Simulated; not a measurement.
# F started in the widest void in zincblende BeS, 65 atoms, charge −1

Wanted: path and barrier of the jump (PBEsol and HSE06).

All numbers are computed with an electronic-structure code (PAW, plane waves).

**1. The starting cell**

65 atoms (32 Be, 32 S, 1 F); a = 9.676 Å, b = 9.676 Å, c = 9.676 Å, α = 90.00°, β = 90.00°, γ = 90.00°. All atoms were shaken off their sites by about 0.02 Å along each axis; atoms next to an added one may be pushed further to make room. Defect site 1: (0.375, 0.375, 0.375).

Steps to follow: (2) PBEsol relaxation at the single k point (¼, ¼, ¼), on 1 × NVIDIA GB200 with 8 threads of Arm Neoverse-V2; (3) HSE06 single point at the single k point (¼, ¼, ¼), on 1 × NVIDIA GB200 with 8 threads of Arm Neoverse-V2; (4) PBEsol band at the single k point (¼, ¼, ¼), on 1 × NVIDIA GB200 with 8 threads of Arm Neoverse-V2; (5) HSE06 single point at the single k point (¼, ¼, ¼), on 1 × NVIDIA GB200 with 8 threads of Arm Neoverse-V2.

**2. Relaxation of the positions (PBEsol)**

File in.yaml:

```yaml
crystal:
  lattice:
    - [9.675994, 0.000000, 0.000000]
    - [0.000000, 9.675994, 0.000000]
    - [0.000000, 0.000000, 9.675994]
  atoms:
    - { symbol: Be, position: [0.003844, 0.997173, 0.999679] }
    - { symbol: Be, position: [0.000215, 0.000456, 0.497386] }
    - { symbol: Be, position: [0.998770, 0.496813, 0.000760] }
    - { symbol: Be, position: [0.998990, 0.498419, 0.503721] }
    - { symbol: Be, position: [0.497204, 0.997209, 0.002514] }
    - { symbol: Be, position: [0.497319, 0.002714, 0.499799] }
    - { symbol: Be, position: [0.498054, 0.500527, 0.000180] }
    - { symbol: Be, position: [0.500793, 0.501177, 0.496583] }
    - { symbol: Be, position: [0.253457, 0.247622, 0.000609] }
    - { symbol: Be, position: [0.250602, 0.249725, 0.502090] }
    - { symbol: Be, position: [0.249262, 0.749708, 0.999932] }
    - { symbol: Be, position: [0.251527, 0.750655, 0.505149] }
    - { symbol: Be, position: [0.750383, 0.248685, 0.999662] }
    - { symbol: Be, position: [0.749118, 0.248666, 0.499784] }
    - { symbol: Be, position: [0.749352, 0.750157, 0.000121] }
    - { symbol: Be, position: [0.752540, 0.748441, 0.503409] }
    - { symbol: Be, position: [0.250990, 0.000522, 0.250316] }
    - { symbol: Be, position: [0.251402, 0.998080, 0.750448] }
    - { symbol: Be, position: [0.251632, 0.502229, 0.247795] }
    - { symbol: Be, position: [0.252261, 0.499662, 0.749603] }
    - { symbol: Be, position: [0.751556, 0.996703, 0.252169] }
    - { symbol: Be, position: [0.748099, 0.000814, 0.751594] }
    - { symbol: Be, position: [0.751670, 0.500104, 0.251946] }
    - { symbol: Be, position: [0.749600, 0.495623, 0.750265] }
    - { symbol: Be, position: [0.999550, 0.251487, 0.248674] }
    - { symbol: Be, position: [0.001238, 0.250164, 0.750579] }
    - { symbol: Be, position: [0.999915, 0.749086, 0.248495] }
    - { symbol: Be, position: [0.001123, 0.750261, 0.751095] }
    - { symbol: Be, position: [0.499911, 0.249292, 0.254025] }
    - { symbol: Be, position: [0.495579, 0.250001, 0.753860] }
    - { symbol: Be, position: [0.499330, 0.749020, 0.250158] }
    - { symbol: Be, position: [0.497477, 0.749408, 0.754393] }
    - { symbol: S, position: [0.127104, 0.127747, 0.126666] }
    - { symbol: S, position: [0.127713, 0.126029, 0.623198] }
    - { symbol: S, position: [0.125906, 0.618369, 0.126309] }
    - { symbol: S, position: [0.128215, 0.622766, 0.625626] }
    - { symbol: S, position: [0.622139, 0.125051, 0.123878] }
    - { symbol: S, position: [0.625672, 0.122280, 0.627134] }
    - { symbol: S, position: [0.626419, 0.626570, 0.125676] }
    - { symbol: S, position: [0.626492, 0.625031, 0.626333] }
    - { symbol: S, position: [0.372701, 0.374092, 0.125266] }
    - { symbol: S, position: [0.373413, 0.374269, 0.624084] }
    - { symbol: S, position: [0.377323, 0.875198, 0.126838] }
    - { symbol: S, position: [0.375562, 0.878125, 0.627523] }
    - { symbol: S, position: [0.875490, 0.374111, 0.122689] }
    - { symbol: S, position: [0.873119, 0.374614, 0.625374] }
    - { symbol: S, position: [0.874334, 0.874485, 0.126736] }
    - { symbol: S, position: [0.874475, 0.873767, 0.623218] }
    - { symbol: S, position: [0.375728, 0.121258, 0.373690] }
    - { symbol: S, position: [0.378411, 0.124834, 0.873658] }
    - { symbol: S, position: [0.373450, 0.622352, 0.372783] }
    - { symbol: S, position: [0.373002, 0.624052, 0.877654] }
    - { symbol: S, position: [0.875807, 0.122541, 0.373316] }
    - { symbol: S, position: [0.877122, 0.126715, 0.873682] }
    - { symbol: S, position: [0.875057, 0.623688, 0.375433] }
    - { symbol: S, position: [0.873355, 0.624519, 0.872296] }
    - { symbol: S, position: [0.122446, 0.376644, 0.373816] }
    - { symbol: S, position: [0.122080, 0.374412, 0.870869] }
    - { symbol: S, position: [0.122230, 0.875895, 0.375725] }
    - { symbol: S, position: [0.128622, 0.877027, 0.874877] }
    - { symbol: S, position: [0.621953, 0.375495, 0.371615] }
    - { symbol: S, position: [0.621884, 0.374652, 0.874174] }
    - { symbol: S, position: [0.622148, 0.872955, 0.373322] }
    - { symbol: S, position: [0.625872, 0.873447, 0.877924] }
    - { symbol: F, position: [0.374404, 0.375528, 0.370058] }
  symmetry: { detect: false }
kpoints:
  mp_grid: { grid: [1, 1, 1], shift: [0.25, 0.25, 0.25] }
hamiltonian:
  xc: pbesol
total_charge: -1
scf:
  occupations: { method: fermi_dirac, width: 0.01 }
relax:
  f_tol: 0.03
  max_steps: 80
  escape_saddle: false
  adjacent_minimum: "off"
output:
  forces: true
  eigenvalues: true
  populations: true
  charged_corrections: { epsilon: 7.1 }
```

The run is started by

```sh
$ dft run in.yaml --threads 8 --pin off --max-ram 118750MiB --runs-dir r --events-out ev --progress --plain --backend cuda --devices 0, --max-vram 170GiB
```

From the report of the run (the log itself wasn't saved):

```tsv
item	value
plane waves	17773
k points	1
bands	197
electrons	264
SCF iterations of the last step	3
free energy (eV)	-32070.2066
E at zero smearing (eV)	-32070.2066
Fermi energy (eV)	7.187
largest force (eV/Å)	0.033 on atom 65
monopole term (eV)	0.297
```

It took 6.2 s on 1 × NVIDIA GB200 with 8 threads of Arm Neoverse-V2, shared host; peak host memory 1.7 GiB.

Recorded steps of the relaxation:

```tsv
accepted step	energy change (eV)	largest force component (eV/Å)	SCF cycles
1	0.000	2.467	6
2	-1.220	0.799	5
3	-1.560	0.342	5
4	-1.602	0.111	5
5	-1.608	0.050	5
6	-1.610	0.053	5
7	-1.616	0.087	7
8	-1.639	0.071	6
9	-1.640	0.091	6
10	-1.645	0.028	5
11	-1.645	0.028	3
```

Largest shifts, less the median shift:

```tsv
atom	shift (Å)	dx	dy	dz
Be8	0.307	-0.156	-0.211	-0.160
Be29	0.293	-0.148	0.197	0.158
S61	0.272	0.270	-0.005	0.036
F65	0.181	0.172	-0.007	0.054
S51	0.159	-0.006	0.158	0.002
S42	0.150	-0.007	-0.019	0.148
S41	0.139	0.004	0.032	-0.135
S49	0.114	-0.026	-0.102	0.042
```

Distances from the placed atom F65:

```tsv
atom	before (Å)	after (Å)	own shift (Å)
Be8	2.115	1.687	0.311
Be29	2.056	1.695	0.294
Be10	2.133	2.163	0.036
Be19	2.077	2.164	0.052
S61	2.395	2.493	0.267
S42	2.458	2.559	0.151
S51	2.388	2.560	0.157
S49	2.461	2.563	0.116
```

Spacing of the frontier levels at the single k point (¼, ¼, ¼): 3.67 eV (5.356 to 9.022 eV). This point lies off Γ, so the spacing can exceed the gap by much.

**3. HSE06 on the final geometry**

File in.yaml:

```yaml
crystal:
  lattice:
    - [9.675994, 0.000000, 0.000000]
    - [0.000000, 9.675994, 0.000000]
    - [0.000000, 0.000000, 9.675994]
  atoms:
    - { symbol: Be, position: [0.999430, 0.999564, 0.000236] }
    - { symbol: Be, position: [0.999682, 0.998497, 0.500766] }
    - { symbol: Be, position: [0.999703, 0.500093, 0.999198] }
    - { symbol: Be, position: [0.998256, 0.499750, 0.500400] }
    - { symbol: Be, position: [0.502092, 0.001258, 0.002009] }
    - { symbol: Be, position: [0.500823, 0.995197, 0.501307] }
    - { symbol: Be, position: [0.500911, 0.500639, 0.995926] }
    - { symbol: Be, position: [0.484160, 0.479217, 0.480105] }
    - { symbol: Be, position: [0.248829, 0.248459, 0.996153] }
    - { symbol: Be, position: [0.252696, 0.250398, 0.499040] }
    - { symbol: Be, position: [0.249548, 0.749384, 0.000054] }
    - { symbol: Be, position: [0.248669, 0.753305, 0.500821] }
    - { symbol: Be, position: [0.747619, 0.247645, 0.002404] }
    - { symbol: Be, position: [0.757498, 0.247070, 0.502123] }
    - { symbol: Be, position: [0.749577, 0.749720, 0.999530] }
    - { symbol: Be, position: [0.747482, 0.746712, 0.501452] }
    - { symbol: Be, position: [0.248807, 0.995530, 0.249093] }
    - { symbol: Be, position: [0.249651, 0.999325, 0.750086] }
    - { symbol: Be, position: [0.252936, 0.498197, 0.251107] }
    - { symbol: Be, position: [0.248649, 0.500259, 0.754008] }
    - { symbol: Be, position: [0.747642, 0.001699, 0.248440] }
    - { symbol: Be, position: [0.749458, 0.998963, 0.750292] }
    - { symbol: Be, position: [0.757418, 0.501673, 0.247570] }
    - { symbol: Be, position: [0.747511, 0.500642, 0.747372] }
    - { symbol: Be, position: [0.998493, 0.249070, 0.249700] }
    - { symbol: Be, position: [0.999753, 0.248681, 0.750866] }
    - { symbol: Be, position: [0.999780, 0.750177, 0.249372] }
    - { symbol: Be, position: [0.999219, 0.749152, 0.749846] }
    - { symbol: Be, position: [0.484114, 0.269505, 0.270350] }
    - { symbol: Be, position: [0.500661, 0.248037, 0.753888] }
    - { symbol: Be, position: [0.500697, 0.753101, 0.248728] }
    - { symbol: Be, position: [0.501754, 0.747168, 0.747868] }
    - { symbol: S, position: [0.125629, 0.124496, 0.125260] }
    - { symbol: S, position: [0.124274, 0.124036, 0.626035] }
    - { symbol: S, position: [0.124270, 0.625147, 0.124944] }
    - { symbol: S, position: [0.125413, 0.624886, 0.625646] }
    - { symbol: S, position: [0.621520, 0.128015, 0.128928] }
    - { symbol: S, position: [0.625666, 0.124699, 0.625221] }
    - { symbol: S, position: [0.625709, 0.624547, 0.125383] }
    - { symbol: S, position: [0.621203, 0.620729, 0.621628] }
    - { symbol: S, position: [0.372576, 0.377193, 0.111292] }
    - { symbol: S, position: [0.372201, 0.372130, 0.639445] }
    - { symbol: S, position: [0.375390, 0.875019, 0.122942] }
    - { symbol: S, position: [0.375348, 0.874140, 0.627917] }
    - { symbol: S, position: [0.877062, 0.374247, 0.122497] }
    - { symbol: S, position: [0.877044, 0.374793, 0.628228] }
    - { symbol: S, position: [0.874407, 0.875303, 0.125144] }
    - { symbol: S, position: [0.874196, 0.873762, 0.625563] }
    - { symbol: S, position: [0.372466, 0.110511, 0.378016] }
    - { symbol: S, position: [0.375437, 0.122084, 0.875905] }
    - { symbol: S, position: [0.372290, 0.638541, 0.372980] }
    - { symbol: S, position: [0.375296, 0.627099, 0.875038] }
    - { symbol: S, position: [0.877113, 0.121698, 0.375062] }
    - { symbol: S, position: [0.874373, 0.124327, 0.876091] }
    - { symbol: S, position: [0.877004, 0.627458, 0.375594] }
    - { symbol: S, position: [0.874227, 0.624749, 0.874573] }
    - { symbol: S, position: [0.117977, 0.374705, 0.375549] }
    - { symbol: S, position: [0.122753, 0.374555, 0.875486] }
    - { symbol: S, position: [0.122769, 0.874731, 0.375333] }
    - { symbol: S, position: [0.124521, 0.874617, 0.875433] }
    - { symbol: S, position: [0.649315, 0.374813, 0.375402] }
    - { symbol: S, position: [0.627394, 0.374439, 0.875356] }
    - { symbol: S, position: [0.627365, 0.874460, 0.375313] }
    - { symbol: S, position: [0.625008, 0.874461, 0.875238] }
    - { symbol: F, position: [0.391673, 0.374642, 0.375684] }
  symmetry: { detect: false }
kpoints:
  mp_grid: { grid: [1, 1, 1], shift: [0.25, 0.25, 0.25] }
hamiltonian:
  xc: hse06
total_charge: -1
scf:
  occupations: { method: fermi_dirac, width: 0.01 }
output:
  forces: true
  eigenvalues: true
  populations: true
  charged_corrections: { epsilon: 7.1 }
  eigenstates: { kpoints: [[0.25, 0.25, 0.25]], e_range: [-6.0, 6.0], localisation: true }
```

The run is started by

```sh
$ dft run in.yaml --threads 8 --pin off --max-ram 118750MiB --runs-dir r --events-out ev --progress --plain --backend cuda --devices 0, --max-vram 170GiB
```

From the report of the run (the log itself wasn't saved):

```tsv
item	value
plane waves	17773
k points	1
bands	197
electrons	264
SCF iterations	14
outer exchange loops	2
free energy (eV)	-32728.0955
E at zero smearing (eV)	-32728.0955
Fermi energy (eV)	7.144
largest force (eV/Å)	0.165 on atom 65
monopole term (eV)	0.297
```

Run time: 9 s. Hardware: 1 × NVIDIA GB200 with 8 threads of Arm Neoverse-V2, shared host; peak host memory 2.9 GiB.

At the single k point (¼, ¼, ¼) the filled levels end at 4.727 eV and the empty ones begin at 9.566 eV, a spacing of 4.84 eV. This point lies off Γ, so the spacing can exceed the gap by much.

Frontier states and how far they spread:

```tsv
level (eV)	spin	filling	atoms sharing it	main element	its share	largest atom
-0.53	both	2.00	42.2	S	0.75	–
-0.53	both	2.00	12.0	S	0.76	S40 (0.24)
-0.28	both	2.00	24.6	S	0.75	S37 (0.11)
-0.06	both	2.00	47.5	S	0.77	–
0.00	both	2.00	30.9	S	0.79	S37 (0.11)
4.84	both	0.00	59.8	Be	0.59	–
4.84	both	0.00	59.7	Be	0.59	–
5.08	both	0.00	57.0	Be	0.57	–
```

The largest force by HSE06 is 0.17 eV/Å, on F65: the geometry is not this level's minimum.

(Continued in part 2 of 2.)
